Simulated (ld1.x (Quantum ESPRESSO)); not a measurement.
# A PAW potential for cobalt, from input to tests, part 2 of 2

Aim: build the potential from the settings below, then test how well it stands in for the atom: other configurations, scattering, ghost states and the plane-wave cutoff that it needs.

ld1.x (Quantum ESPRESSO) 7.5; PBE, scalar-relativistic. The steps go on from the part before.

## Step 3: Testing the new file in other configurations

Co.test.in

```
 &input
   title='Co', zed=27., rel=1, dft='PBE', iswitch=2,
   config='[Ar] 3d7 4s2 4p0'
 /
 &test
   file_pseudo='Co.UPF', nconf=8,
   configts(1)='3s2 3p6 3d7 4s2 4p0',
   configts(2)='3s2 3p6 3d7 4s1 4p0',
   configts(3)='3s2 3p6 3d7 4s0 4p0',
   configts(4)='3s2 3p6 3d6 4s0 4p0',
   configts(5)='3s2 3p6 3d7.5 4s1.5 4p0',
   configts(6)='3s2 3p6 3d7 4s1 4p1',
   configts(7)='3s2 3p6 3d5 4s0 4p0',
   configts(8)='3s2 3p6 3d7 4s1.5 4p0'
 /
```

Started as:

```sh
ld1.x < Co.test.in > Co.test.out
```

Co.test.out, the pseudopotential blocks:

```text
     ---------------------- Testing the pseudopotential ----------------------

     Co
     scalar relativistic calculation

     atomic number is 27.00   valence charge is 17.00
     dft =SLA  PW   PBX  PBC   lsd =0 sic =0 latt =0  beta=0.20 tr2=1.0E-14
     mesh =1193 r(mesh) =  99.89935 xmin = -7.00 dx = 0.01250

     n l     nl             e AE (Ry)        e PS (Ry)    De AE-PS (Ry)
     1 0     3S   1( 2.00)       -7.52658       -7.52654       -0.00004
     2 1     3P   1( 6.00)       -4.82419       -4.82413       -0.00005
     3 2     3D   1( 7.00)       -0.60298       -0.60296       -0.00002
     2 0     4S   1( 2.00)       -0.40202       -0.40200       -0.00001
     3 1     4P   1( 0.00)       -0.09383       -0.09383       -0.00000

     eps = 1.2E-15  iter =  8

     Etot =   -2786.294851 Ry,   -1393.147426 Ha,  -37909.472698 eV
     Etotps =  -376.116489 Ry,    -188.058245 Ha,   -5117.325528 eV

     Ekin =     327.565310 Ry,     163.782655 Ha,    4456.753090 eV
     Encl =    -836.228346 Ry,    -418.114173 Ha,  -11377.466262 eV
     Ehrt =     251.172294 Ry,     125.586147 Ha,    3417.373159 eV
     Ecxc =    -118.625747 Ry,     -59.312874 Ha,   -1613.985515 eV
     (Ecc =      -0.791325 Ry,      -0.395663 Ha,     -10.766529 eV)

     ---------------------- End of pseudopotential test ----------------------

     ---------------------- Testing the pseudopotential ----------------------

     Co
     scalar relativistic calculation

     atomic number is 27.00   valence charge is 17.00
     dft =SLA  PW   PBX  PBC   lsd =0 sic =0 latt =0  beta=0.20 tr2=1.0E-14
     mesh =1193 r(mesh) =  99.89935 xmin = -7.00 dx = 0.01250

     n l     nl             e AE (Ry)        e PS (Ry)    De AE-PS (Ry)
     1 0     3S   1( 2.00)       -8.17488       -8.17499        0.00011
     2 1     3P   1( 6.00)       -5.47350       -5.47352        0.00002
     3 2     3D   1( 7.00)       -1.24646       -1.24652        0.00006
     2 0     4S   1( 1.00)       -0.93803       -0.93801       -0.00002
     3 1     4P   1( 0.00)       -0.54886       -0.54887        0.00000

     eps = 4.6E-15  iter = 10

     Etot =   -2785.631149 Ry,   -1392.815574 Ha,  -37900.442564 eV
     Etotps =  -375.452733 Ry,    -187.726366 Ha,   -5108.294665 eV
     dEtot_ae =       0.663703 Ry
     dEtot_ps =       0.663756 Ry,   Delta E=      -0.000054 Ry

     Ekin =     326.797404 Ry,     163.398702 Ha,    4446.305186 eV
     Encl =    -824.569178 Ry,    -412.284589 Ha,  -11218.835199 eV
     Ehrt =     240.558490 Ry,     120.279245 Ha,    3272.964992 eV
     Ecxc =    -118.239448 Ry,     -59.119724 Ha,   -1608.729644 eV
     (Ecc =      -0.791325 Ry,      -0.395663 Ha,     -10.766529 eV)

     ---------------------- End of pseudopotential test ----------------------

     ---------------------- Testing the pseudopotential ----------------------

     Co
     scalar relativistic calculation

     atomic number is 27.00   valence charge is 17.00
     dft =SLA  PW   PBX  PBC   lsd =0 sic =0 latt =0  beta=0.20 tr2=1.0E-14
     mesh =1193 r(mesh) =  99.89935 xmin = -7.00 dx = 0.01250

     n l     nl             e AE (Ry)        e PS (Ry)    De AE-PS (Ry)
     1 0     3S   1( 2.00)       -8.92863       -8.92890        0.00027
     2 1     3P   1( 6.00)       -6.22769       -6.22781        0.00012
     3 2     3D   1( 7.00)       -1.98916       -1.98930        0.00014
     2 0     4S   1( 0.00)       -1.53869       -1.53866       -0.00003
     3 1     4P   1( 0.00)       -1.07841       -1.07846        0.00005

     eps = 7.9E-15  iter =  9

     Etot =   -2784.397424 Ry,   -1392.198712 Ha,  -37883.656885 eV
     Etotps =  -374.218924 Ry,    -187.109462 Ha,   -5091.507836 eV
     dEtot_ae =       1.897427 Ry
     dEtot_ps =       1.897565 Ry,   Delta E=      -0.000138 Ry

     Ekin =     325.410027 Ry,     162.705013 Ha,    4427.428964 eV
     Encl =    -810.715732 Ry,    -405.357866 Ha,  -11030.349455 eV
     Ehrt =     228.914430 Ry,     114.457215 Ha,    3114.539480 eV
     Ecxc =    -117.827648 Ry,     -58.913824 Ha,   -1603.126826 eV
     (Ecc =      -0.791325 Ry,      -0.395663 Ha,     -10.766529 eV)

     ---------------------- End of pseudopotential test ----------------------

     ---------------------- Testing the pseudopotential ----------------------

     Co
     scalar relativistic calculation

     atomic number is 27.00   valence charge is 17.00
     dft =SLA  PW   PBX  PBC   lsd =0 sic =0 latt =0  beta=0.20 tr2=1.0E-14
     mesh =1193 r(mesh) =  99.89935 xmin = -7.00 dx = 0.01250

     n l     nl             e AE (Ry)        e PS (Ry)    De AE-PS (Ry)
     1 0     3S   1( 2.00)      -10.34477      -10.34255       -0.00222
     2 1     3P   1( 6.00)       -7.62638       -7.62538       -0.00100
     3 2     3D   1( 6.00)       -3.31966       -3.31779       -0.00187
     2 0     4S   1( 0.00)       -2.38146       -2.38122       -0.00023
     3 1     4P   1( 0.00)       -1.82341       -1.82349        0.00008

     eps = 3.8E-15  iter =  9

     Etot =   -2781.761040 Ry,   -1390.880520 Ha,  -37847.787048 eV
     Etotps =  -371.583177 Ry,    -185.791588 Ha,   -5055.646674 eV
     dEtot_ae =       4.533812 Ry
     dEtot_ps =       4.533312 Ry,   Delta E=       0.000499 Ry

     Ekin =     323.674191 Ry,     161.837095 Ha,    4403.811711 eV
     Encl =    -787.345779 Ry,    -393.672890 Ha,  -10712.385051 eV
     Ehrt =     208.696959 Ry,     104.348480 Ha,    2839.466785 eV
     Ecxc =    -116.608548 Ry,     -58.304274 Ha,   -1586.540118 eV
     (Ecc =      -0.791325 Ry,      -0.395663 Ha,     -10.766529 eV)

     ---------------------- End of pseudopotential test ----------------------

     ---------------------- Testing the pseudopotential ----------------------

     Co
     scalar relativistic calculation

     atomic number is 27.00   valence charge is 17.00
     dft =SLA  PW   PBX  PBC   lsd =0 sic =0 latt =0  beta=0.20 tr2=1.0E-14
     mesh =1193 r(mesh) =  99.89935 xmin = -7.00 dx = 0.01250

     n l     nl             e AE (Ry)        e PS (Ry)    De AE-PS (Ry)
     1 0     3S   1( 2.00)       -7.33578       -7.33630        0.00052
     2 1     3P   1( 6.00)       -4.63891       -4.63901        0.00010
     3 2     3D   1( 7.50)       -0.44423       -0.44457        0.00034
     2 0     4S   1( 1.50)       -0.35944       -0.35938       -0.00007
     3 1     4P   1( 0.00)       -0.07538       -0.07537       -0.00000

     eps = 7.1E-15  iter = 13

     Etot =   -2786.365447 Ry,   -1393.182723 Ha,  -37910.433198 eV
     Etotps =  -376.187163 Ry,    -188.093581 Ha,   -5118.287095 eV
     dEtot_ae =      -0.070595 Ry
     dEtot_ps =      -0.070674 Ry,   Delta E=       0.000078 Ry

     Ekin =     327.283275 Ry,     163.641638 Ha,    4452.915805 eV
     Encl =    -838.586475 Ry,    -419.293237 Ha,  -11409.550230 eV
     Ehrt =     253.962817 Ry,     126.981409 Ha,    3455.340154 eV
     Ecxc =    -118.846780 Ry,     -59.423390 Ha,   -1616.992824 eV
     (Ecc =      -0.791325 Ry,      -0.395663 Ha,     -10.766529 eV)

     ---------------------- End of pseudopotential test ----------------------

     ---------------------- Testing the pseudopotential ----------------------

     Co
     scalar relativistic calculation

     atomic number is 27.00   valence charge is 17.00
     dft =SLA  PW   PBX  PBC   lsd =0 sic =0 latt =0  beta=0.20 tr2=1.0E-14
     mesh =1193 r(mesh) =  99.89935 xmin = -7.00 dx = 0.01250

     n l     nl             e AE (Ry)        e PS (Ry)    De AE-PS (Ry)
     1 0     3S   1( 2.00)       -7.66333       -7.66342        0.00009
     2 1     3P   1( 6.00)       -4.96132       -4.96132       -0.00000
     3 2     3D   1( 7.00)       -0.73593       -0.73599        0.00006
     2 0     4S   1( 1.00)       -0.48673       -0.48671       -0.00003
     3 1     4P   1( 1.00)       -0.15575       -0.15575       -0.00000

     eps = 4.8E-15  iter = 11

     Etot =   -2785.975082 Ry,   -1392.987541 Ha,  -37905.122020 eV
     Etotps =  -375.796701 Ry,    -187.898351 Ha,   -5112.974596 eV
     dEtot_ae =       0.319769 Ry
     dEtot_ps =       0.319788 Ry,   Delta E=      -0.000019 Ry

     Ekin =     327.160761 Ry,     163.580380 Ha,    4451.248912 eV
     Encl =    -833.396045 Ry,    -416.698023 Ha,  -11338.930841 eV
     Ehrt =     248.949437 Ry,     124.474718 Ha,    3387.129638 eV
     Ecxc =    -118.510853 Ry,     -59.255427 Ha,   -1612.422304 eV
     (Ecc =      -0.791325 Ry,      -0.395663 Ha,     -10.766529 eV)

     ---------------------- End of pseudopotential test ----------------------

     ---------------------- Testing the pseudopotential ----------------------

     Co
     scalar relativistic calculation

     atomic number is 27.00   valence charge is 17.00
     dft =SLA  PW   PBX  PBC   lsd =0 sic =0 latt =0  beta=0.20 tr2=1.0E-14
     mesh =1193 r(mesh) =  99.89935 xmin = -7.00 dx = 0.01250

     n l     nl             e AE (Ry)        e PS (Ry)    De AE-PS (Ry)
     1 0     3S   1( 2.00)      -11.95396      -11.94805       -0.00591  !
     2 1     3P   1( 6.00)       -9.21411       -9.21166       -0.00245
     3 2     3D   1( 5.00)       -4.84765       -4.84247       -0.00518  !
     2 0     4S   1( 0.00)       -3.32737       -3.32615       -0.00121
     3 1     4P   1( 0.00)       -2.68132       -2.68168        0.00036

     eps = 3.6E-15  iter = 12

     Etot =   -2777.692752 Ry,   -1388.846376 Ha,  -37792.435173 eV
     Etotps =  -367.518120 Ry,    -183.759060 Ha,   -5000.338759 eV
     dEtot_ae =       8.602099 Ry
     dEtot_ps =       8.598369 Ry,   Delta E=       0.003730 Ry

     Ekin =     320.746146 Ry,     160.373073 Ha,    4363.973639 eV
     Encl =    -760.261793 Ry,    -380.130896 Ha,  -10343.888643 eV
     Ehrt =     187.141303 Ry,      93.570652 Ha,    2546.187143 eV
     Ecxc =    -115.143777 Ry,     -57.571889 Ha,   -1566.610898 eV
     (Ecc =      -0.791325 Ry,      -0.395663 Ha,     -10.766529 eV)

     ---------------------- End of pseudopotential test ----------------------

     ---------------------- Testing the pseudopotential ----------------------

     Co
     scalar relativistic calculation

     atomic number is 27.00   valence charge is 17.00
     dft =SLA  PW   PBX  PBC   lsd =0 sic =0 latt =0  beta=0.20 tr2=1.0E-14
     mesh =1193 r(mesh) =  99.89935 xmin = -7.00 dx = 0.01250

     n l     nl             e AE (Ry)        e PS (Ry)    De AE-PS (Ry)
     1 0     3S   1( 2.00)       -7.83604       -7.83607        0.00003
     2 1     3P   1( 6.00)       -5.13418       -5.13416       -0.00002
     3 2     3D   1( 7.00)       -0.91071       -0.91073        0.00002
     2 0     4S   1( 1.50)       -0.66067       -0.66065       -0.00002
     3 1     4P   1( 0.00)       -0.30907       -0.30906       -0.00000

     eps = 5.7E-15  iter = 13

     Etot =   -2786.030079 Ry,   -1393.015039 Ha,  -37905.870282 eV
     Etotps =  -375.851698 Ry,    -187.925849 Ha,   -5113.722864 eV
     dEtot_ae =       0.264773 Ry
     dEtot_ps =       0.264791 Ry,   Delta E=      -0.000018 Ry

     Ekin =     327.255444 Ry,     163.627722 Ha,    4452.537138 eV
     Encl =    -830.698215 Ry,    -415.349107 Ha,  -11302.224986 eV
     Ehrt =     246.029285 Ry,     123.014643 Ha,    3347.398953 eV
     Ecxc =    -118.438212 Ry,     -59.219106 Ha,   -1611.433969 eV
     (Ecc =      -0.791325 Ry,      -0.395663 Ha,     -10.766529 eV)

     ---------------------- End of pseudopotential test ----------------------
```

Excitation and ionisation energies from 3s2 3p6 3d7 4s2 4p0, with the error of the potential. The frozen-core shift comes from a second all-electron run, not shown, with the core orbitals held at their reference shape; it is that run's ΔE less the relaxed one.

| valence configuration | charge | ΔE all-electron (eV) | error AE − PS (meV) | frozen-core shift (meV) |
| --- | --- | --- | --- | --- |
| 3s2 3p6 3d7 4s1 4p0 | +1 | 9.030 | -0.7 | +1.0 |
| 3s2 3p6 3d7 4s0 4p0 | +2 | 25.816 | -1.9 | +2.6 |
| 3s2 3p6 3d6 4s0 4p0 | +3 | 61.686 | +6.8 | -0.6 |
| 3s2 3p6 3d7.5 4s1.5 4p0 | 0 | -0.960 | +1.1 | +1.7 |
| 3s2 3p6 3d7 4s1 4p1 | 0 | 4.351 | -0.3 | +0.5 |
| 3s2 3p6 3d5 4s0 4p0 | +4 | 117.038 | +51 | -4.4 |
| 3s2 3p6 3d7 4s1.5 4p0 | +0.5 | 3.602 | -0.2 | +0.4 |

## Step 4: Logarithmic derivatives

Taken from the files of the generation run. The phase is arctan(r·u′/u) with u = r·R, unwrapped, with energies in Ry. A pole is an energy at which the radial function vanishes at the test radius. The pseudo phase is shifted by a multiple of π to meet the all-electron one at the reference energy. Levels narrower than the energy grid can be missing from the poles. Left out: s, p, where the overlap operator is not positive , so their phases aren't trusted. The last column is the largest difference on the grid between −1 and +1 Ry.

| channel | radius (bohr) | reference (Ry) | poles AE | poles PS | window around the reference with phases within 0.05 rad (Ry) | largest difference near zero (rad) |
| --- | --- | --- | --- | --- | --- | --- |
| d | 1.51 | -0.60 | 0.55 | 0.55 | the whole range | 0.001 |

Phases (rad) along the scan:

```csv
E (Ry),d AE,d PS
-10.00,1.361,1.359
-9.52,1.356,1.353
-9.04,1.350,1.347
-8.56,1.343,1.341
-8.08,1.336,1.334
-7.60,1.329,1.326
-7.12,1.320,1.317
-6.64,1.310,1.308
-6.16,1.299,1.296
-5.68,1.286,1.284
-5.20,1.271,1.268
-4.72,1.253,1.250
-4.24,1.231,1.228
-3.76,1.203,1.200
-3.28,1.166,1.163
-2.80,1.112,1.109
-2.32,1.028,1.024
-1.84,0.873,0.869
-1.36,0.512,0.509
-0.88,-0.377,-0.378
-0.40,-1.139,-1.139
0.08,-1.434,-1.434
0.56,-1.572,-1.573
1.04,-1.657,-1.657
1.52,-1.718,-1.718
2.00,-1.769,-1.769
2.48,-1.817,-1.817
2.96,-1.865,-1.865
3.44,-1.918,-1.919
3.92,-1.979,-1.982
4.40,-2.055,-2.063
4.88,-2.155,-2.174
```

## Step 5: Plane-wave convergence, by spherical Bessel functions

A separate test, outside the generator: the pseudo-atom's Hamiltonian at the reference potential is diagonalised in spherical Bessel functions j_l(qr) that vanish at 20 bohr, with q² up to the cutoff.

No cutoffs are read. The overlap operator is not positive in s, p (lowest eigenvalue -2.067), so the test is not defined there. The ghost test is not conclusive.

## Step 6: What came out

This closing draws on all 2 parts.

```
                                                quantity                             value
                                                 cutoffs                    not determined
                                            bound ghosts                    not determined
                            largest test error (AE − PS)  +51 meV, for 3s2 3p6 3d5 4s0 4p0
largest phase difference near zero energy, channels read                         0.001 rad
         lowest eigenvalue of the overlap (Bessel basis)                        -2.067 (s)
               density cutoff estimated by the generator                            377 Ry
```

The overlap operator is not positive definite in s, p, so a plane-wave run would break down once the basis is large enough. The worst unpolarised test, 3s2 3p6 3d5 4s0 4p0, is off by 51 meV on 117.0 eV; by total energies transferability rates as fair. That test lies far up in energy; among those under 40 eV, nearer to bonding, the largest error is 1.9 meV. Freezing the core alone would shift it much less, so the error comes from the pseudisation. No cutoffs are read. Ghosts could not be judged. Near zero energy the phases of the channels with partial waves that could be evaluated agree within 0.001 rad.

Timing: the run behind this took 3.1 s of wall time on one thread of Arm Neoverse V1. The machine was shared, so the time is rough.
